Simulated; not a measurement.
# Ag2H3Br2N (AgBr with NH3): the cost of one run

Computed with an electronic-structure code (DFT PBE+D3(BJ), scalar-relativistic, plane waves, PAW, unless a step's input says otherwise).

3 further runs of the same task are left out: 3 set aside as unsound or not needed.

## (1) The structure to begin with

Symmetry: P2_1/m, No. 11, monoclinic system. Conventional cell: a = 4.227 Å, b = 5.882 Å, c = 6.676 Å, α = 90.00°, β = 96.28°, γ = 90.00°. Ag (site symmetry m) has 1 N at 2.17 Å and 1 Br at 2.52 Å as nearest neighbours. Around H (site symmetry m) lie 1 N at 1.03 Å. H (site symmetry 1) is surrounded by 1 N at 1.03 Å. Around Br (site symmetry m) lie 3 H at 2.52 to 2.54 Å and 1 Ag at 2.52 Å. N (site symmetry m) has 3 H at 1.03 Å as nearest neighbours.

As a file:

```cif
data_structure
_symmetry_space_group_name_H-M 'P 1'
_symmetry_Int_Tables_number 1
_cell_length_a 4.2266
_cell_length_b 5.8818
_cell_length_c 6.6762
_cell_angle_alpha 90.000
_cell_angle_beta 96.283
_cell_angle_gamma 90.000
_cell_volume 164.97
loop_
_atom_site_label
_atom_site_type_symbol
_atom_site_fract_x
_atom_site_fract_y
_atom_site_fract_z
_atom_site_occupancy
Ag1 Ag 0.65479 0.25000 0.02583 1
Ag2 Ag 0.34521 0.75000 0.97417 1
H1 H 0.61623 0.25000 0.43098 1
H2 H 0.38377 0.75000 0.56902 1
H3 H 0.30530 0.39066 0.31866 1
H4 H 0.69470 0.89066 0.68134 1
H5 H 0.69470 0.60934 0.68134 1
H6 H 0.30530 0.10934 0.31866 1
Br1 Br 0.01201 0.25000 0.74699 1
Br2 Br 0.98799 0.75000 0.25301 1
N1 N 0.44646 0.25000 0.30845 1
N2 N 0.55354 0.75000 0.69155 1
```

This cell was relaxed beforehand with the same method: volume 13.75 Å³/atom, gap on the mesh 2.51 eV.

Its energy, with the smearing taken to zero, is -21616.8215 eV for the 12-atom cell on a 6×4×4 mesh; differences below count from it.

## (2) Case: 1 of 2 NH3 taken out

What is left holds 2 Ag, 3 H, 2 Br, 1 N; the cell stays neutral.

The cell holds 2 Ag, 3 H, 2 Br, 1 N: a = 4.227 Å, b = 5.882 Å, c = 6.676 Å, α = 90.00°, β = 96.28°, γ = 90.00°.

## (3) Nothing relaxed

Input file input.yaml:

```yaml
crystal:
  lattice:
    - [4.2262723451, 0.0, 0.0518695793]
    - [0.0, 5.8818010433, 0.0]
    - [-0.812007649, 0.0, 6.626647397]
  atoms:
    - { symbol: Ag, position: [0.6547891844, 0.25, 0.0258279018] }
    - { symbol: Ag, position: [0.3452108156, 0.75, 0.9741720982] }
    - { symbol: H, position: [0.383766372, 0.75, 0.569024559] }
    - { symbol: H, position: [0.6947013789, 0.8906624084, 0.6813448811] }
    - { symbol: H, position: [0.6947013789, 0.6093375916, 0.6813448811] }
    - { symbol: Br, position: [0.0120121076, 0.25, 0.7469872106] }
    - { symbol: Br, position: [0.9879878924, 0.75, 0.2530127894] }
    - { symbol: "N", position: [0.5535394163, 0.75, 0.6915520185] }
basis:
  ecutwfc: 420
kpoints:
  mp_grid: { grid: [6, 4, 4] }
hamiltonian:
  xc: pbe
  dispersion: d3bj
scf:
  occupations: { method: gaussian, width: 0.02 }
output:
  forces: true
  stress: true
  eigenvalues: true
```

Run with:

```console
> dft run input.yaml --threads 2 --pin off --max-ram 5120MiB --backend cpu --events-out ev --progress --plain --runs-dir out
```

Q: Estimate wall time and peak memory on 2 threads of Arm Neoverse V2, shared host.

About 9.7 s, with a peak of 0.48 GiB.
